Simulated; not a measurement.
# Cr3As4: one candidate of a structure search, part 3 of 3

Aim: relax a trial structure of Cr3As4 and see where it ends.

DFT PBE, scalar-relativistic, plane waves, PAW.

## (5) Changed: occupations.method tetrahedron, width left out

Contents of input.yaml:

```yaml
crystal:
  lattice:
    - [5.1899996513, 0.0, 0.0]
    - [0.0, 5.1899996513, 0.0]
    - [0.0, 0.0, 5.2284163502]
  atoms:
    - { symbol: Cr, position: [0.5, 0.0, 0.5], spin: 3.72 }
    - { symbol: Cr, position: [0.0, 0.5, 0.5], spin: 3.72 }
    - { symbol: Cr, position: [0.5, 0.5, 0.0], spin: -3.55 }
    - { symbol: As, position: [0.0, 0.0, 0.0] }
    - { symbol: As, position: [0.0, 0.5, 0.0] }
    - { symbol: As, position: [0.5, 0.0, 0.0] }
    - { symbol: As, position: [0.0, 0.0, 0.5], spin: -0.15 }
basis:
  ecutwfc: 420
kpoints:
  mp_grid: { grid: [8, 8, 8] }
hamiltonian:
  xc: pbe
scf:
  occupations: { method: tetrahedron }
output:
  forces: true
  eigenvalues: true
  stress: true
magnetization:
  spin_polarized: true
```

The run is started by

```console
dft run input.yaml --threads 1 --pin off --max-ram 2560MiB --backend cpu --events-out ev --progress --plain --runs-dir out
```

Log:

```text
Warning: output.forces, output.stress, relax.cell or npt_langevin: where a Kohn–Sham band that disperses or a degenerate level is filled in part under the method tetrahedron, the forces or the stress that this run publishes need not agree with its energy (scf.occupations.method in the input reference, under Limitations); prefer a smearing scheme for the forces or the stress
Warning: RAYON_NUM_THREADS=1 ignored (pool sized by the plan → 1); use --threads N
Engine: dft, x86_64-unknown-linux-gnu
Pseudopotentials: kind: paw
Pseudopotential: Cr, paw, valence charge 14, recommended cutoff 420 eV (normal), Cr.paw
Pseudopotential: As, paw, valence charge 15, recommended cutoff 420 eV (normal), As.paw
Functional definition: PBE
  parameter kappa = 0.804
  parameter beta = 0.06672455060314922
  exchange = pbe_x(kappa = kappa, mu = beta*pi^2/3)
  correlation = pbe_c(beta = beta)
Crystal: 7 atoms, lattice volume = 140.833 Å³
Basis set: ecut = 420 eV, 2777 PW (Γ), exchange–correlation on 72×72×72 points (8 copies of the dense FFT grid, shifted against one another)
Bands: 68, of which v1, the nominal top of the filled ones, is band 51 counted from 1 (50 counted from 0)
Symmetry: 16 space group operations
Space group: P4/mmm (ITA 123), of the structure as read, at distance tolerance 5.2e-5 Å
Magnetic group: BNS 123.339 (UNI 999), of the structure as read, at distance tolerance 5.2e-5 Å
k-points: 75 of 512
Non-local potential: Cr, projectors of the file, l = 0: 3, l = 1: 2, l = 2: 3, l = 3: 1
Non-local potential: As, projectors of the file, l = 0: 2, l = 1: 2, l = 2: 3, l = 3: 1
PAW form: soft (Blöchl's): semilocal exchange-correlation on the pseudo side does not see the compensation charge
PAW one-centre angular grid: Cr, 590 points (default); XC on 64 Gauss nodes
PAW one-centre angular grid: As, 590 points (default); XC on 64 Gauss nodes
Initial density: superposition of atomic densities (chi_scale 0.1, normalization cell)
Starting moments: Σ|m| = 11.14 μB on 4 of 7 sites
Initial wavefunctions: pseudopotential atomic-orbital guess
Functional: x = pbe(κ = 0.804, μ = 0.2195149727645171), c = pbe(β = 0.06672455060314922)
SCF iter   1: F=—  HF=-29557.814066 eV  |F-HF|=—  |Δ(HF+E_count)|=         —  Δρ=1.05e-1 (↑1.05e-1 ↓6.76e-2)  dr2=3.21e1  dr2_m=4.97e0  M=3.035 μB ∫|m|=9.259 μB  β_m=0.30  ethr=3.10e-3  ⟨swp⟩=5.3  Hψ=33279  notcnv=0  defer=150
preconditioner: auto → Kerker (q_TF=auto, 2.585 Å⁻¹)  [metal: no gap  n_scr=32 (ndim 8)  ℏωp=19.3 eV  f_vac=0.013]
spin=Collinear: Kerker preconditioning applied to the charge; magnetization (m = ρ↑ − ρ↓) channel mixes plain (no charge-response kernel on spin).
SCF iter   2: F=—  HF=-29554.780918 eV  |F-HF|=—  |Δ(HF+E_count)|=    3.03e0  Δρ=2.32e-2 (↑2.06e-2 ↓2.32e-2)  dr2=1.47e0  dr2_m=3.04e-1  M=4.067 μB ∫|m|=11.424 μB  β_m=1.00  ethr=3.10e-3  ⟨swp⟩=3.0  Hψ=21691  notcnv=0  defer=1309
SCF iter   3: F=—  HF=-29555.161177 eV  |F-HF|=—  |Δ(HF+E_count)|=   3.80e-1  Δρ=1.41e-2 (↑1.16e-2 ↓1.41e-2)  dr2=9.10e-1  dr2_m=5.21e-2  M=3.801 μB ∫|m|=11.738 μB  β_m=0.30  ethr=1.44e-3  ⟨swp⟩=2.2  Hψ=16423  notcnv=0  defer=1387
SCF iter   4: F=—  HF=-29555.099532 eV  |F-HF|=—  |Δ(HF+E_count)|=   6.16e-2  Δρ=8.72e-3 (↑8.05e-3 ↓8.72e-3)  dr2=4.99e-1  dr2_m=7.56e-3  M=4.038 μB ∫|m|=11.736 μB  β_m=1.00  ethr=8.92e-4  ⟨swp⟩=2.2  Hψ=10518  notcnv=0  defer=1402
SCF iter   5: F=—  HF=-29555.064361 eV  |F-HF|=—  |Δ(HF+E_count)|=   3.52e-2  Δρ=3.58e-3 (↑3.00e-3 ↓3.58e-3)  dr2=4.18e-2  dr2_m=6.74e-3  M=3.968 μB ∫|m|=11.887 μB  β_m=1.00  ethr=4.89e-4  ⟨swp⟩=2.5  Hψ=14850  notcnv=0  defer=1402
SCF iter   6: F=—  HF=-29555.073739 eV  |F-HF|=—  |Δ(HF+E_count)|=   9.38e-3  Δρ=2.61e-3 (↑2.61e-3 ↓2.58e-3)  dr2=4.17e-2  dr2_m=1.97e-3  M=3.976 μB ∫|m|=11.957 μB  β_m=1.00  ethr=4.10e-5  ⟨swp⟩=2.2  Hψ=19341  notcnv=0  defer=1363
SCF iter   7: F=—  HF=-29555.072430 eV  |F-HF|=—  |Δ(HF+E_count)|=   1.31e-3  Δρ=2.44e-3 (↑1.22e-3 ↓2.44e-3)  dr2=1.42e-2  dr2_m=1.68e-3  M=4.009 μB ∫|m|=11.918 μB  β_m=0.30  ethr=4.09e-5  ⟨swp⟩=2.6  Hψ=12844  notcnv=0  defer=1363
SCF iter   8: F=—  HF=-29555.081474 eV  |F-HF|=—  |Δ(HF+E_count)|=   9.04e-3  Δρ=1.37e-3 (↑1.37e-3 ↓7.80e-4)  dr2=5.47e-3  dr2_m=6.01e-4  M=3.966 μB ∫|m|=11.921 μB  β_m=0.30  ethr=1.39e-5  ⟨swp⟩=2.6  Hψ=16090  notcnv=0  defer=1363
Mixer restart at iter 8: flushing history
spin-set hold released at iteration 8 (site moments contracting): the magnetisation degrees of freedom join the quasi-Newton model from the next iteration; the mixer history was flushed
SCF iter   9: F=—  HF=-29555.085422 eV  |F-HF|=—  |Δ(HF+E_count)|=   3.95e-3  Δρ=1.29e-3 (↑7.89e-4 ↓1.29e-3)  dr2=4.74e-3  dr2_m=7.12e-4  M=3.993 μB ∫|m|=11.907 μB  β_m=0.51  ethr=5.37e-6  ⟨swp⟩=2.6  Hψ=14151  notcnv=0  defer=1363
SCF iter  10: F=—  HF=-29555.088865 eV  |F-HF|=—  |Δ(HF+E_count)|=   3.44e-3  Δρ=9.26e-4 (↑9.26e-4 ↓5.18e-4)  dr2=3.01e-3  dr2_m=2.83e-4  M=3.973 μB ∫|m|=11.909 μB  β_m=0.68  ethr=4.65e-6  ⟨swp⟩=2.6  Hψ=11403  notcnv=0  defer=1363
SCF iter  11: F=—  HF=-29555.089978 eV  |F-HF|=—  |Δ(HF+E_count)|=   1.11e-3  Δρ=6.52e-4 (↑6.52e-4 ↓2.35e-4)  dr2=1.26e-3  dr2_m=9.22e-5  M=3.997 μB ∫|m|=11.908 μB  β_m=0.58  ethr=2.95e-6  ⟨swp⟩=2.6  Hψ=13679  notcnv=0  defer=1363
SCF iter  12: F=—  HF=-29555.089821 eV  |F-HF|=—  |Δ(HF+E_count)|=   1.57e-4  Δρ=1.99e-4 (↑1.75e-4 ↓1.99e-4)  dr2=3.71e-4  dr2_m=1.98e-5  M=3.990 μB ∫|m|=11.900 μB  β_m=0.77  ethr=1.23e-6  ⟨swp⟩=2.3  Hψ=11708  notcnv=0  defer=1363
SCF iter  13: F=—  HF=-29555.089818 eV  |F-HF|=—  |Δ(HF+E_count)|=   3.25e-6  Δρ=6.09e-5 (↑6.09e-5 ↓5.71e-5)  dr2=5.58e-5  dr2_m=3.21e-7  M=3.991 μB ∫|m|=11.901 μB  β_m=0.74  ethr=3.64e-7  ⟨swp⟩=2.6  Hψ=12305  notcnv=0  defer=1363
SCF iter  14: F=—  HF=-29555.089836 eV  |F-HF|=—  |Δ(HF+E_count)|=   1.79e-5  Δρ=3.27e-5 (↑3.27e-5 ↓3.23e-5)  dr2=7.97e-6  dr2_m=5.76e-7  M=3.991 μB ∫|m|=11.899 μB  β_m=0.76  ethr=5.47e-8  ⟨swp⟩=2.3  Hψ=17215  notcnv=0  defer=1363
SCF iter  15: F=—  HF=-29555.089838 eV  |F-HF|=—  |Δ(HF+E_count)|=   2.11e-6  Δρ=2.16e-5 (↑2.16e-5 ↓1.69e-5)  dr2=2.34e-6  dr2_m=1.56e-7  M=3.991 μB ∫|m|=11.900 μB  β_m=0.88  ethr=7.82e-9  ⟨swp⟩=2.7  Hψ=16226  notcnv=0  defer=1363
SCF iter  16: F=—  HF=-29555.089848 eV  |F-HF|=—  |Δ(HF+E_count)|=   1.00e-5  Δρ=1.93e-5 (↑1.01e-5 ↓1.93e-5)  dr2=9.36e-7  dr2_m=1.45e-7  M=3.991 μB ∫|m|=11.900 μB  β_m=0.94  ethr=2.30e-9  ⟨swp⟩=2.6  Hψ=12510  notcnv=0  defer=1363
SCF iter  17: F=—  HF=-29555.089848 eV  |F-HF|=—  |Δ(HF+E_count)|=   7.43e-8  Δρ=8.33e-6 (↑5.30e-6 ↓8.33e-6)  dr2=2.22e-7  dr2_m=2.46e-8  M=3.991 μB ∫|m|=11.900 μB  β_m=0.93  ethr=9.18e-10  ⟨swp⟩=2.1  Hψ=10395  notcnv=0  defer=1363
iter 18 met the thresholds in force, and the SCF goes on: an eigenvalue changes by 25.36 meV, over its tolerance of 10.00 meV (output.eigenvalues, Limitations)
SCF iter  18: F=-29555.089846 eV  HF=-29555.089846 eV  |F-HF|=6.37e-8  |Δ(HF+E_count)|=   1.76e-6  Δρ=4.43e-6 (↑1.42e-6 ↓4.43e-6)  dr2=5.09e-8  dr2_m=4.51e-9  M=3.991 μB ∫|m|=11.900 μB  β_m=0.70  ethr=9.80e-11  ⟨swp⟩=7.1  Hψ=38274  notcnv=0
iter 19 met the thresholds in force, and the SCF goes on: an eigenvalue changes by 25.36 meV, over its tolerance of 10.00 meV (output.eigenvalues, Limitations)
SCF iter  19: F=-29555.089847 eV  HF=-29555.089847 eV  |F-HF|=1.91e-9  |Δ(HF+E_count)|=   6.08e-7  Δρ=8.31e-7 (↑6.40e-7 ↓8.31e-7)  dr2=2.34e-9  dr2_m=2.25e-10  M=3.991 μB ∫|m|=11.900 μB  β_m=0.85  ethr=4.99e-11  ⟨swp⟩=2.0  Hψ=27170  notcnv=0
SCF iter  20: F=-29555.089847 eV  HF=-29555.089847 eV  |F-HF|=5.49e-10  |Δ(HF+E_count)|=   9.80e-8  Δρ=6.08e-7 (↑1.96e-7 ↓6.08e-7)  dr2=7.39e-10  dr2_m=1.03e-10  M=3.991 μB ∫|m|=11.900 μB  ethr=2.30e-12  ⟨swp⟩=1.1  Hψ=26246  notcnv=0
SCF 1 converged in 20 iterations: F = -29555.089847 eV  dr2 = 7.39e-10
this state was not tested for a lower state beside it, because cold or Methfessel-Paxton smearing, or corrected tetrahedra, fill the levels in a way that the test cannot read (fill_not_monotonic; see scf.lower_state_search)
SCF converged after 20 iterations
an eigenvalue changed by more than its tolerance at an iteration that met the thresholds in force, so the SCF went on 2 times: the last check found none over its tolerance
Magnetization: 3.9914 μB (52.9957 up, 49.0043 down)
Absolute magnetization: 11.9012 μB (∫|ρ↑−ρ↓|, with the PAW one-centre terms)
Spin contamination: 3.8931 ħ² per cell (⟨S²⟩ above its minimum at these occupations)
Per-site moments (μB) at R_I (Å): [(3.3938642995656627, 1.070437428080625), (3.393864299565661, 1.070437428080625), (-3.2710564757889453, 1.070437428080625), (0.04511593743598986, 1.070437428080625), (0.007478991819019606, 1.070437428080625), (0.00747899181901914, 1.070437428080625), (-0.1515386753476022, 1.070437428080625)]
Free energy (F): -29555.089847 eV
Harris-Foulkes:  -29555.089847 eV  (|F-HF|=5.49e-10)
Internal energy: -29555.089483 eV  (E = F + TS)
E sigma→0 (E₀):  -29555.089847 eV
Entropy (-TS):   -0.000364 eV (-0.052 meV/atom)
Fermi energy:    10.771378 eV
--- Per-component energies (eV) ---
  E_band       = -1662.056729
  E_kinetic    = 1437.391578
  E_local      = -12160.548328  (includes V_loc(G=0)·N_el)
  E_nonlocal   = -2425.772920
  E_hartree    = 6071.351095
  E_xc         = -729.841421
  E_vxc        = -843.217990  (∫ρ·V_xc dr)
  E_paw        = -10941.413148  (= ΣΔE_a)
  E_vpaw       = 187.386390  (= ΣTr[D̂ρ^β])
  E_aug_tail   = 0.001095  (compensation charges beyond the density's cutoff)
  E_ewald      = -10806.257433
  E_smearing   = -0.000364  (= −TS)
  E_closure    = -0.000000  (closes the sum)
  Σ components = -29555.089847   (vs F -29555.089847, Δ=0.00e0)
--- Forces (eV/Å), atoms counted from 1 ---
  atom   1  Cr    -0.00000000     0.00000000     0.00000000
  atom   2  Cr     0.00000000     0.00000000     0.00000000
  atom   3  Cr     0.00000000     0.00000000     0.00000000
  atom   4  As     0.00000000     0.00000000     0.00000000
  atom   5  As     0.00000000     0.00000000     0.00000000
  atom   6  As     0.00000000     0.00000000     0.00000000
  atom   7  As    -0.00000000     0.00000000     0.00000000
  max |Σ_I F_I| component: 2.67e-28 eV/Å
--- Stress (GPa, compression-positive) ---
       -0.146425       0.000000       0.000000
        0.000000      -0.146425       0.000000
        0.000000       0.000000       0.105220
  P = ⅓ Tr σ = -0.0625 GPa (-0.625 kbar)
--- Band table (eV; the first three rows and the last of 150) ---
  k-point 0 ↑: bands = ["-61.7816", "-61.7808", "-58.3164", "-33.1819", "-33.1819", "-33.1737", "-33.1737", "-33.1386", "-33.1373", "-29.9030", "-29.9030", "-29.4170", "-25.4746", "-25.4687", "-25.4563", "-25.4563", "-25.4520", "-24.5831", "-24.5715", "-24.5661", "-24.5399", "-24.5350", "-24.5301", "-24.5301", "-24.5252", "-24.5252", "-24.4506", "-24.4435", "-24.4416", "-24.4320", "-24.4256", "-24.4256", "-3.2717", "0.4156", "0.4369", "3.0327", "4.9002", "4.9002", "4.9186", "8.6399", "8.8936", "8.9947", "8.9947", "9.3934", "9.4097", "9.4097", "9.5863", "9.5863", "9.6118", "9.6118", "9.6448", "9.8218", "10.1698", "10.2788", "10.3761", "11.8801", "11.9521", "12.4565", "12.8118", "12.8118", "13.9853", "14.0042", "15.1141", "16.4755", "16.4755", "16.7807", "16.7807", "17.0937"]
  k-point 1 ↑: bands = ["-61.7816", "-61.7808", "-58.3164", "-33.1819", "-33.1819", "-33.1737", "-33.1737", "-33.1388", "-33.1375", "-29.9030", "-29.9030", "-29.4170", "-25.4739", "-25.4687", "-25.4563", "-25.4563", "-25.4520", "-24.5828", "-24.5714", "-24.5671", "-24.5399", "-24.5350", "-24.5299", "-24.5299", "-24.5254", "-24.5254", "-24.4506", "-24.4432", "-24.4414", "-24.4320", "-24.4256", "-24.4256", "-3.2173", "0.2993", "0.4439", "2.8218", "4.9227", "4.9227", "5.4142", "8.5296", "8.8109", "8.8109", "8.8496", "8.9019", "9.2377", "9.2587", "9.2587", "9.5209", "9.5209", "9.8230", "9.9941", "9.9941", "10.1699", "10.6565", "10.8024", "11.9385", "12.0779", "12.4657", "12.7780", "12.7780", "14.0829", "14.3910", "15.0887", "16.6016", "16.6016", "16.6388", "16.8257", "16.8257"]
  k-point 2 ↑: bands = ["-61.7816", "-61.7808", "-58.3164", "-33.1819", "-33.1819", "-33.1737", "-33.1737", "-33.1392", "-33.1378", "-29.9030", "-29.9030", "-29.4171", "-25.4723", "-25.4687", "-25.4561", "-25.4561", "-25.4520", "-24.5820", "-24.5712", "-24.5694", "-24.5399", "-24.5350", "-24.5295", "-24.5295", "-24.5260", "-24.5260", "-24.4505", "-24.4426", "-24.4409", "-24.4320", "-24.4256", "-24.4256", "-3.0695", "-0.0638", "0.5145", "2.6043", "4.9797", "4.9797", "6.2554", "8.1021", "8.2925", "8.5135", "8.5135", "8.9221", "8.9898", "8.9898", "9.1087", "9.6428", "9.6428", "9.8252", "10.1701", "10.4183", "10.4183", "11.0062", "11.0820", "11.9054", "12.4759", "12.5163", "12.6681", "12.6681", "14.2913", "14.7584", "15.4597", "15.4769", "16.5481", "16.5481", "17.1486", "17.3506"]
  k-point 74 ↓: bands = ["-61.7668", "-58.2033", "-58.2033", "-33.1495", "-33.1495", "-33.1436", "-29.8121", "-29.8001", "-29.7491", "-29.7491", "-29.3532", "-29.3428", "-25.4626", "-25.4507", "-25.4495", "-25.4432", "-25.4432", "-24.5959", "-24.5805", "-24.5805", "-24.5574", "-24.5574", "-24.5417", "-24.5406", "-24.5233", "-24.5233", "-24.4785", "-24.4670", "-24.4349", "-24.4349", "-24.4234", "-24.4226", "-1.3848", "-0.3162", "-0.2604", "-0.2604", "5.6969", "6.0542", "6.0542", "7.9270", "8.6636", "8.6636", "8.8922", "9.7764", "10.1340", "10.2217", "10.2217", "10.2364", "10.5319", "10.7739", "10.8589", "10.8589", "12.0841", "12.6834", "12.6834", "13.0023", "13.4274", "13.6712", "13.7973", "13.7973", "15.1543", "15.2235", "16.1409", "16.1409", "16.5538", "16.5538", "17.0395", "17.7473"]
```

Wall time 1.9 min (1 thread of Intel Xeon at 2.80GHz (Skylake/Cascade Lake), shared host); peak memory 1.2 GiB.

```tsv
run	ending	energy change	pressure (GPa)	gap (eV)	abs. moment (μB)	force (eV/Å)	cycles	time
step 4	converged	0	0.0	0.00	11.91	0.00	-	4.1 min
variant	converged	+0.4 meV/atom (σ→0)	-0.1	0.00	11.90	0.00	20	1.9 min
```

Changing the smearing leaves the energy as it was (+0.4 meV/atom).

## (6) What came out

The summary covers parts 1 to 3. Changes of volume or cell count from the first structure of part 1.

| quantity | value |
| --- | --- |
| symmetry at the end (tolerance 0.05 Å) | space group Pm-3m (No. 221) |
| conventional cell | a = 5.203 Å, b = 5.203 Å, c = 5.203 Å, α = 90.00°, β = 90.00°, γ = 90.00° |
| volume | 20.12 Å³/atom |
| energy over the elements | +0.39 eV/atom |
| gap on the mesh | none (metal) |
| total moment | 3.95 μB/cell |

In words: The symmetry goes from space group R-3m (No. 166) to space group Pm-3m (No. 221) (read at 0.05 Å; 0.001 Å gives P4/mmm (No. 123)), and the volume per atom shrinks by 12.4 % from the first guess. With a positive formation energy it can't be a ground state. No finished test with a distortion of lower symmetry is shown, so the end may be a saddle point. Other magnetic orders were not searched.
